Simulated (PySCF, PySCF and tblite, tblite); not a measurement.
# C₅H₁₁NO: conformers and averaged spectra, part 2 of 3

PySCF and tblite. Atoms count from 0.

## 6. Shieldings, conformer 3: PBE0/pcSseg-1 in chloroform

Job settings and geometry (Å):

```
{"job": {"xc": "PBE0", "basis": "pcSseg-1", "solvent": "chloroform", "kind": "nmr", "pop": false}, "charge": 0, "multiplicity": 1}
C     -2.285179     0.526366     0.487299
C     -1.703145    -0.332635    -0.629889
C     -0.483510    -1.140626    -0.178195
N      0.641600    -0.303447     0.167437
C      1.726851    -0.165950    -0.630200
C      2.747651     0.817865    -0.091289
O      1.870173    -0.784487    -1.661861
H     -1.580908     1.295126     0.797955
H     -3.192240     1.021099     0.148922
H     -2.532940    -0.086923     1.351542
H     -2.462707    -1.032301    -0.982213
H     -1.413886     0.300546    -1.470384
H     -0.145531    -1.784182    -0.993490
H     -0.745967    -1.761820     0.684616
H      0.558739     0.268979     0.991561
H      2.297665     1.801484     0.025320
H      3.114529     0.482275     0.876304
H      3.580047     0.884947    -0.785055
```

Output:

```text
coarse grid: 14400 points
cycle   1  E = -326.5518122156  dE =  8.509e-01  |g| = 8.365e-01  |ddm| = 3.560e+00
cycle   2  E = -326.2431833740  dE =  3.086e-01  |g| = 1.522e+00  |ddm| = 1.978e+00
cycle   3  E = -326.6836761011  dE = -4.405e-01  |g| = 1.944e-01  |ddm| = 1.454e+00
cycle   4  E = -326.6915183383  dE = -7.842e-03  |g| = 5.633e-02  |ddm| = 1.708e-01
cycle   5  E = -326.6921191340  dE = -6.008e-04  |g| = 1.838e-02  |ddm| = 4.356e-02
cycle   6  E = -326.6921911388  dE = -7.200e-05  |g| = 3.976e-03  |ddm| = 1.428e-02
cycle   7  E = -326.6921942324  dE = -3.094e-06  |g| = 9.318e-04  |ddm| = 2.861e-03
final grid: 137336 points
cycle   8  E = -326.7431842872  dE = -3.210e-05  |g| = 1.259e-02  |ddm| = 2.616e-02
cycle   9  E = -326.7431278732  dE =  5.641e-05  |g| = 2.135e-02  |ddm| = 2.340e-02
cycle  10  E = -326.7432167077  dE = -8.883e-05  |g| = 2.632e-03  |ddm| = 1.590e-02
cycle  11  E = -326.7432181472  dE = -1.440e-06  |g| = 1.719e-04  |ddm| = 1.917e-03
cycle  12  E = -326.7432181527  dE = -5.425e-09  |g| = 9.327e-05  |ddm| = 2.272e-04
cycle  13  E = -326.7432181546  dE = -1.948e-09  |g| = 1.816e-05  |ddm| = 8.977e-05
cycle  14  E = -326.7432181547  dE = -7.265e-11  |g| = 4.468e-06  |ddm| = 1.826e-05
converged SCF energy = -326.7432181547

GIAO shielding tensors (ppm)
atom      isotropic    diamagn.    paramagn.     s11        s22        s33       span
  0 C      173.754     248.727     -74.973    159.096    174.252    187.913     28.817
  1 C      158.872     248.120     -89.248    147.431    157.144    172.042     24.611
  2 C      144.698     246.746    -102.049    118.853    153.114    162.125     43.272
  3 N      133.053     331.886    -198.833     16.296    165.226    217.637    201.341
  4 C       15.545     246.492    -230.947    -68.811     18.076     97.369    166.180
  5 C      162.265     249.799     -87.534    134.825    155.971    195.999     61.174
  6 O      -50.045     403.622    -453.667   -345.768   -147.714    343.347    689.114
  7 H       30.589      32.351      -1.763     25.687     30.387     35.691     10.004
  8 H       30.459      28.600       1.859     25.842     27.629     37.905     12.063
  9 H       30.997      30.346       0.651     27.290     28.488     37.213      9.923
 10 H       30.281      30.357      -0.076     24.792     29.038     37.012     12.221
 11 H       30.406      32.332      -1.926     26.045     30.026     35.148      9.103
 12 H       27.303      32.073      -4.771     22.463     27.841     31.605      9.142
 13 H       29.238      31.408      -2.171     23.886     28.399     35.428     11.543
 14 H       26.157      37.812     -11.655     20.016     28.100     30.354     10.338
 15 H       29.563      30.002      -0.439     25.518     29.397     33.775      8.257
 16 H       29.480      28.416       1.064     25.656     28.694     34.090      8.433
 17 H       30.052      27.185       2.867     26.070     28.257     35.829      9.760
```

Wall time 17 s (1 thread of Intel Xeon 6975P-C, shared host); peak memory 0.93 GiB.

Key values: HOMO -7.24 eV, LUMO 0.89 eV; dipole 4.67 D.

## 7. Couplings, conformer 1: B3LYP/6-31G*+pcJ-1

Job settings and geometry (Å):

```
{"job": {"xc": "B3LYP", "basis": {"default": "6-31G*", "H": "pcJ-1"}, "nuclei": ["H", "F", "P", "Si", "B"], "kind": "j"}, "charge": 0, "multiplicity": 1}
C     -1.991228     0.108571     0.891252
C     -1.801070    -0.229690    -0.581935
C     -0.443877    -0.884618    -0.844948
N      0.654778     0.001896    -0.540543
C      1.555018    -0.245368     0.439877
C      2.576728     0.862394     0.611366
O      1.547448    -1.258888     1.103176
H     -1.929465    -0.792633     1.496013
H     -1.218646     0.795330     1.229521
H     -2.960765     0.572783     1.055632
H     -2.583446    -0.918107    -0.905354
H     -1.886632     0.679045    -1.184168
H     -0.378423    -1.197818    -1.893548
H     -0.315506    -1.760090    -0.204629
H      0.689934     0.879134    -1.035078
H      3.109743     1.030821    -0.321770
H      2.081361     1.785826     0.904352
H      3.285288     0.577732     1.383213
```

Output:

```text
coarse grid: 14400 points
cycle   1  E = -327.0364260014  dE =  8.547e-01  |g| = 9.297e-01  |ddm| = 3.507e+00
cycle   2  E = -326.3572844877  dE =  6.791e-01  |g| = 2.013e+00  |ddm| = 3.280e+00
cycle   3  E = -327.2039436391  dE = -8.467e-01  |g| = 2.931e-01  |ddm| = 2.678e+00
cycle   4  E = -327.2224849404  dE = -1.854e-02  |g| = 1.013e-01  |ddm| = 3.311e-01
cycle   5  E = -327.2245726928  dE = -2.088e-03  |g| = 2.938e-02  |ddm| = 8.784e-02
cycle   6  E = -327.2247568672  dE = -1.842e-04  |g| = 7.545e-03  |ddm| = 2.643e-02
cycle   7  E = -327.2247693744  dE = -1.251e-05  |g| = 1.571e-03  |ddm| = 7.230e-03
cycle   8  E = -327.2247698770  dE = -5.026e-07  |g| = 5.213e-04  |ddm| = 2.017e-03
final grid: 137336 points
cycle   9  E = -327.1676523683  dE = -4.495e-05  |g| = 7.724e-03  |ddm| = 2.541e-02
cycle  10  E = -327.1676388691  dE =  1.350e-05  |g| = 1.096e-02  |ddm| = 1.490e-02
cycle  11  E = -327.1676658489  dE = -2.698e-05  |g| = 2.809e-03  |ddm| = 1.036e-02
cycle  12  E = -327.1676674315  dE = -1.583e-06  |g| = 2.181e-04  |ddm| = 2.621e-03
cycle  13  E = -327.1676674390  dE = -7.409e-09  |g| = 1.192e-04  |ddm| = 2.739e-04
cycle  14  E = -327.1676674421  dE = -3.166e-09  |g| = 2.868e-05  |ddm| = 1.119e-04
cycle  15  E = -327.1676674423  dE = -1.709e-10  |g| = 8.275e-06  |ddm| = 2.833e-05
converged SCF energy = -327.1676674423

Indirect spin-spin couplings (Hz)
  i      j    bonds     total        FC       PSO       DSO        SD
  7 H    8 H    2    -13.996   -13.577     1.906    -2.325         -
  7 H    9 H    2    -13.830   -13.300     2.142    -2.671         -
  7 H   10 H    3      3.967     4.089     0.341    -0.463         -
  7 H   11 H    3     14.266    15.184     1.888    -2.805         -
  7 H   12 H    4     -0.608    -0.171     1.004    -1.441         -
  7 H   13 H    4      0.250    -0.283    -1.173     1.706         -
  7 H   14 H    5     -0.412     0.009     0.946    -1.366         -
  7 H   15 H    7     -0.263     0.003     0.603    -0.870         -
  7 H   17 H    7     -0.163    -0.001     0.343    -0.505         -
  8 H    9 H    2    -13.794   -13.318     2.074    -2.550         -
  8 H   10 H    3     14.812    15.729     1.874    -2.791         -
  8 H   11 H    3      3.906     3.996     0.279    -0.368         -
  8 H   12 H    4     -1.066    -0.543     1.158    -1.681         -
  8 H   13 H    4     -0.334    -0.243     0.164    -0.255         -
  8 H   14 H    5      0.214     0.009    -0.452     0.657         -
  8 H   16 H    7      0.382     0.006    -0.988     1.364         -
  9 H   10 H    3      3.718     3.872     0.387    -0.541         -
  9 H   11 H    3      3.430     3.551     0.328    -0.449         -
  9 H   12 H    4      1.220     1.685     1.232    -1.697         -
  9 H   13 H    4     -0.591    -0.173     0.995    -1.414         -
  9 H   14 H    5     -0.275     0.001     0.637    -0.913         -
  9 H   15 H    7     -0.240     0.008     0.594    -0.841         -
  9 H   17 H    7     -0.236    -0.002     0.544    -0.778         -
 10 H   11 H    2    -13.871   -13.547     1.869    -2.193         -
 10 H   12 H    3      3.061     3.026     0.130    -0.095         -
 10 H   13 H    3      2.657     2.691     0.272    -0.306         -
 10 H   14 H    4     -0.826    -0.357     1.132    -1.600         -
 10 H   15 H    6     -0.222     0.057     0.677    -0.956         -
 10 H   16 H    6     -0.269    -0.002     0.607    -0.874         -
 10 H   17 H    6     -0.190     0.125     0.730    -1.045         -
 11 H   12 H    3      3.240     3.302     0.314    -0.376         -
 11 H   13 H    3     13.320    14.191     1.789    -2.660         -
 11 H   14 H    4      0.383    -0.111    -1.020     1.514         -
 11 H   15 H    6     -0.175    -0.061     0.293    -0.408         -
 11 H   17 H    6     -0.273     0.001     0.623    -0.897         -
 12 H   13 H    2    -14.100   -13.777     1.589    -1.912         -
 12 H   14 H    3      1.317     1.501     0.646    -0.830         -
 12 H   15 H    5      0.401     0.566     0.368    -0.533         -
 12 H   16 H    5      0.553     0.891     0.811    -1.149         -
 12 H   17 H    5     -0.363     0.030     0.871    -1.264         -
 13 H   14 H    3     11.564    12.599     2.486    -3.521         -
 13 H   15 H    5     -0.306     0.059     0.758    -1.124         -
 13 H   16 H    5     -0.314     0.059     0.766    -1.139         -
 13 H   17 H    5     -0.486    -0.124     0.738    -1.100         -
 15 H   16 H    2    -16.641   -16.257     2.197    -2.580         -
 15 H   17 H    2    -14.289   -13.782     2.156    -2.664         -
 16 H   17 H    2    -14.676   -14.184     2.142    -2.633         -
```

Wall time 25 s (1 thread of Intel Xeon 6975P-C, shared host); peak memory 0.94 GiB.

In short: HOMO -6.65 eV, LUMO 0.83 eV; dipole 3.56 D.

## 8. Couplings, conformer 2: B3LYP/6-31G*+pcJ-1

Job settings and geometry (Å):

```
{"job": {"xc": "B3LYP", "basis": {"default": "6-31G*", "H": "pcJ-1"}, "nuclei": ["H", "F", "P", "Si", "B"], "kind": "j"}, "charge": 0, "multiplicity": 1}
C     -2.904943     0.210240     0.406324
C     -1.451630     0.648345     0.283397
C     -0.581566    -0.475124    -0.283341
N      0.806845    -0.090511    -0.388441
C      1.774251    -0.594642     0.414712
C      3.142488     0.007039     0.158918
O      1.563100    -1.455016     1.240584
H     -2.985823    -0.651570     1.063999
H     -3.512286     1.013728     0.815403
H     -3.305453    -0.062670    -0.567643
H     -1.385544     1.523545    -0.368677
H     -1.067015     0.930320     1.265314
H     -0.950565    -0.771043    -1.271610
H     -0.610902    -1.341849     0.380637
H      1.032914     0.660256    -1.021099
H      3.118123     1.081646     0.326937
H      3.862836    -0.444994     0.833998
H      3.446412    -0.181383    -0.868536
```

Output:

```text
coarse grid: 14400 points
cycle   1  E = -327.0374841010  dE =  8.492e-01  |g| = 9.278e-01  |ddm| = 3.508e+00
cycle   2  E = -326.3554679069  dE =  6.820e-01  |g| = 2.015e+00  |ddm| = 3.286e+00
cycle   3  E = -327.2041712521  dE = -8.487e-01  |g| = 2.914e-01  |ddm| = 2.687e+00
cycle   4  E = -327.2227051921  dE = -1.853e-02  |g| = 9.748e-02  |ddm| = 3.277e-01
cycle   5  E = -327.2246313144  dE = -1.926e-03  |g| = 2.870e-02  |ddm| = 8.354e-02
cycle   6  E = -327.2248080372  dE = -1.767e-04  |g| = 7.129e-03  |ddm| = 2.562e-02
cycle   7  E = -327.2248191613  dE = -1.112e-05  |g| = 1.575e-03  |ddm| = 7.001e-03
cycle   8  E = -327.2248196875  dE = -5.261e-07  |g| = 5.099e-04  |ddm| = 2.027e-03
final grid: 137336 points
cycle   9  E = -327.1683105687  dE = -4.431e-05  |g| = 7.931e-03  |ddm| = 2.550e-02
cycle  10  E = -327.1682935307  dE =  1.704e-05  |g| = 1.189e-02  |ddm| = 1.581e-02
cycle  11  E = -327.1683245139  dE = -3.098e-05  |g| = 2.983e-03  |ddm| = 1.132e-02
cycle  12  E = -327.1683263123  dE = -1.798e-06  |g| = 1.737e-04  |ddm| = 2.744e-03
cycle  13  E = -327.1683263162  dE = -3.873e-09  |g| = 1.210e-04  |ddm| = 2.699e-04
cycle  14  E = -327.1683263198  dE = -3.580e-09  |g| = 1.790e-05  |ddm| = 1.178e-04
cycle  15  E = -327.1683263198  dE = -6.094e-11  |g| = 8.070e-06  |ddm| = 2.011e-05
converged SCF energy = -327.1683263198

Indirect spin-spin couplings (Hz)
  i      j    bonds     total        FC       PSO       DSO        SD
  7 H    8 H    2    -14.123   -13.571     2.214    -2.765         -
  7 H    9 H    2    -13.306   -12.787     2.150    -2.668         -
  7 H   10 H    3     14.462    15.393     1.929    -2.860         -
  7 H   11 H    3      4.002     4.116     0.339    -0.453         -
  7 H   12 H    4     -0.334    -0.212     0.330    -0.452         -
  7 H   13 H    4      0.207    -0.274    -1.047     1.528         -
  7 H   14 H    5     -0.268     0.099     0.901    -1.268         -
  7 H   15 H    7     -0.155    -0.000     0.358    -0.513         -
  7 H   16 H    7     -0.171    -0.000     0.391    -0.562         -
  7 H   17 H    7     -0.185     0.003     0.448    -0.636         -
  8 H    9 H    2    -13.998   -13.452     2.223    -2.770         -
  8 H   10 H    3      3.708     3.844     0.363    -0.500         -
  8 H   11 H    3      3.734     3.868     0.343    -0.477         -
  8 H   12 H    4     -0.873    -0.432     1.050    -1.491         -
  8 H   13 H    4     -0.728    -0.316     0.982    -1.394         -
  8 H   14 H    5     -0.309    -0.059     0.676    -0.926         -
  9 H   10 H    3      3.938     4.062     0.382    -0.506         -
  9 H   11 H    3     14.666    15.593     1.918    -2.846         -
  9 H   12 H    4      0.181    -0.253    -0.945     1.379         -
  9 H   13 H    4     -0.351    -0.239     0.303    -0.416         -
  9 H   14 H    5     -0.160     0.010     0.474    -0.643         -
  9 H   15 H    7     -0.162    -0.002     0.393    -0.552         -
  9 H   16 H    7     -0.210     0.003     0.508    -0.722         -
  9 H   17 H    7     -0.154    -0.006     0.368    -0.516         -
 10 H   11 H    2    -12.447   -12.151     1.778    -2.074         -
 10 H   12 H    3      4.471     4.506     0.283    -0.317         -
 10 H   13 H    3     12.994    13.866     1.788    -2.660         -
 10 H   14 H    4      0.281    -0.138    -0.889     1.307         -
 10 H   16 H    6     -0.253     0.001     0.585    -0.838         -
 10 H   17 H    6     -0.187    -0.061     0.334    -0.461         -
 11 H   12 H    3     11.976    12.862     1.850    -2.736         -
 11 H   13 H    3      4.612     4.556     0.090    -0.034         -
 11 H   14 H    4     -0.322    -0.137     0.453    -0.638         -
 11 H   17 H    6     -0.261    -0.036     0.522    -0.748         -
 12 H   13 H    2    -13.787   -13.479     1.552    -1.859         -
 12 H   14 H    3      2.069     2.188     0.535    -0.653         -
 12 H   15 H    5      0.381     0.698     0.769    -1.086         -
 12 H   16 H    5     -0.400    -0.003     0.881    -1.278         -
 12 H   17 H    5      0.328     0.492     0.369    -0.533         -
 13 H   14 H    3     11.510    12.548     2.493    -3.531         -
 13 H   15 H    5     -0.290     0.095     0.799    -1.183         -
 13 H   16 H    5     -0.485    -0.124     0.737    -1.097         -
 13 H   17 H    5     -0.304     0.042     0.713    -1.059         -
 15 H   16 H    2    -14.415   -13.910     2.162    -2.667         -
 15 H   17 H    2    -16.621   -16.230     2.215    -2.606         -
 16 H   17 H    2    -14.493   -13.987     2.166    -2.673         -
```

It took 25 s on 1 thread of Intel Xeon 6975P-C, shared host; peak memory 0.94 GiB.

This run: HOMO -6.63 eV, LUMO 0.91 eV; dipole 3.59 D.

## 9. Couplings, conformer 3: B3LYP/6-31G*+pcJ-1

Job settings and geometry (Å):

```
{"job": {"xc": "B3LYP", "basis": {"default": "6-31G*", "H": "pcJ-1"}, "nuclei": ["H", "F", "P", "Si", "B"], "kind": "j"}, "charge": 0, "multiplicity": 1}
C     -2.285179     0.526366     0.487299
C     -1.703145    -0.332635    -0.629889
C     -0.483510    -1.140626    -0.178195
N      0.641600    -0.303447     0.167437
C      1.726851    -0.165950    -0.630200
C      2.747651     0.817865    -0.091289
O      1.870173    -0.784487    -1.661861
H     -1.580908     1.295126     0.797955
H     -3.192240     1.021099     0.148922
H     -2.532940    -0.086923     1.351542
H     -2.462707    -1.032301    -0.982213
H     -1.413886     0.300546    -1.470384
H     -0.145531    -1.784182    -0.993490
H     -0.745967    -1.761820     0.684616
H      0.558739     0.268979     0.991561
H      2.297665     1.801484     0.025320
H      3.114529     0.482275     0.876304
H      3.580047     0.884947    -0.785055
```

Output:

```text
coarse grid: 14400 points
cycle   1  E = -327.0365943235  dE =  8.499e-01  |g| = 9.271e-01  |ddm| = 3.505e+00
cycle   2  E = -326.3685127565  dE =  6.681e-01  |g| = 1.999e+00  |ddm| = 3.240e+00
cycle   3  E = -327.2026966255  dE = -8.342e-01  |g| = 2.951e-01  |ddm| = 2.641e+00
cycle   4  E = -327.2215991009  dE = -1.890e-02  |g| = 9.912e-02  |ddm| = 3.312e-01
cycle   5  E = -327.2235881419  dE = -1.989e-03  |g| = 2.995e-02  |ddm| = 8.734e-02
cycle   6  E = -327.2237812014  dE = -1.931e-04  |g| = 7.252e-03  |ddm| = 2.688e-02
cycle   7  E = -327.2237925767  dE = -1.138e-05  |g| = 1.592e-03  |ddm| = 6.732e-03
cycle   8  E = -327.2237931167  dE = -5.400e-07  |g| = 5.298e-04  |ddm| = 2.130e-03
final grid: 137336 points
cycle   9  E = -327.1676944468  dE = -4.431e-05  |g| = 7.774e-03  |ddm| = 2.401e-02
cycle  10  E = -327.1676807417  dE =  1.371e-05  |g| = 1.104e-02  |ddm| = 1.520e-02
cycle  11  E = -327.1677080668  dE = -2.733e-05  |g| = 2.845e-03  |ddm| = 1.052e-02
cycle  12  E = -327.1677097023  dE = -1.636e-06  |g| = 2.391e-04  |ddm| = 2.687e-03
cycle  13  E = -327.1677097105  dE = -8.196e-09  |g| = 1.390e-04  |ddm| = 2.984e-04
cycle  14  E = -327.1677097148  dE = -4.251e-09  |g| = 2.853e-05  |ddm| = 1.209e-04
cycle  15  E = -327.1677097149  dE = -1.666e-10  |g| = 8.533e-06  |ddm| = 3.024e-05
converged SCF energy = -327.1677097149

Indirect spin-spin couplings (Hz)
  i      j    bonds     total        FC       PSO       DSO        SD
  7 H    8 H    2    -14.464   -13.984     2.116    -2.596         -
  7 H    9 H    2    -12.557   -12.084     2.064    -2.537         -
  7 H   10 H    3     15.175    16.099     1.903    -2.826         -
  7 H   11 H    3      4.818     4.869     0.216    -0.268         -
  7 H   12 H    4     -1.054    -0.545     1.105    -1.613         -
  7 H   13 H    4     -0.396    -0.212     0.399    -0.584         -
  7 H   14 H    5      0.712    -0.140    -1.977     2.829         -
  7 H   15 H    7      0.264     0.003    -0.674     0.934         -
  7 H   17 H    7     -0.155    -0.003     0.335    -0.487         -
  8 H    9 H    2    -14.311   -13.779     2.164    -2.696         -
  8 H   10 H    3      4.925     5.029     0.303    -0.407         -
  8 H   11 H    3      2.649     2.806     0.394    -0.551         -
  8 H   12 H    4      1.047     1.492     1.176    -1.620         -
  8 H   13 H    4     -0.654    -0.224     1.018    -1.447         -
  8 H   14 H    5     -0.317    -0.086     0.599    -0.829         -
  8 H   16 H    7     -0.190     0.013     0.501    -0.704         -
  8 H   17 H    7     -0.231    -0.006     0.527    -0.751         -
  9 H   10 H    3      3.051     3.211     0.460    -0.621         -
  9 H   11 H    3     14.154    15.067     1.902    -2.815         -
  9 H   12 H    4     -0.575    -0.144     0.979    -1.410         -
  9 H   13 H    4      0.174    -0.287    -1.016     1.478         -
  9 H   14 H    5      0.246     0.029    -0.462     0.679         -
  9 H   17 H    7     -0.245    -0.001     0.576    -0.821         -
 10 H   11 H    2    -14.150   -13.809     1.826    -2.167         -
 10 H   12 H    3      4.186     4.117     0.040     0.029         -
 10 H   13 H    3      1.799     1.839     0.332    -0.372         -
 10 H   14 H    4     -0.938    -0.367     1.241    -1.812         -
 10 H   15 H    6     -0.260    -0.004     0.586    -0.841         -
 10 H   16 H    6     -0.231     0.062     0.706    -0.999         -
 10 H   17 H    6     -0.165     0.129     0.684    -0.979         -
 11 H   12 H    3      3.247     3.215     0.123    -0.091         -
 11 H   13 H    3     11.744    12.625     1.850    -2.731         -
 11 H   14 H    4     -0.408    -0.155     0.512    -0.766         -
 11 H   16 H    6     -0.282    -0.039     0.542    -0.785         -
 12 H   13 H    2    -14.313   -13.969     1.609    -1.953         -
 12 H   14 H    3     11.609    12.641     2.478    -3.510         -
 12 H   15 H    5     -0.262     0.134     0.829    -1.226         -
 12 H   16 H    5     -0.295     0.046     0.702    -1.043         -
 12 H   17 H    5     -0.490    -0.124     0.750    -1.116         -
 13 H   14 H    3      2.675     2.735     0.401    -0.461         -
 13 H   15 H    5      0.292     0.604     0.762    -1.074         -
 13 H   16 H    5      0.272     0.440     0.383    -0.551         -
 13 H   17 H    5     -0.409    -0.007     0.897    -1.298         -
 14 H   15 H    4      0.172    -0.251    -0.919     1.342         -
 15 H   16 H    2    -16.626   -16.239     2.203    -2.590         -
 15 H   17 H    2    -14.356   -13.854     2.151    -2.653         -
 16 H   17 H    2    -14.624   -14.122     2.160    -2.662         -
```

Run time: 25 s. Hardware: 1 thread of Intel Xeon 6975P-C, shared host; peak memory 0.94 GiB.

Key values: HOMO -6.63 eV, LUMO 0.74 eV; dipole 3.54 D.

(Continued in part 3 of 3.)
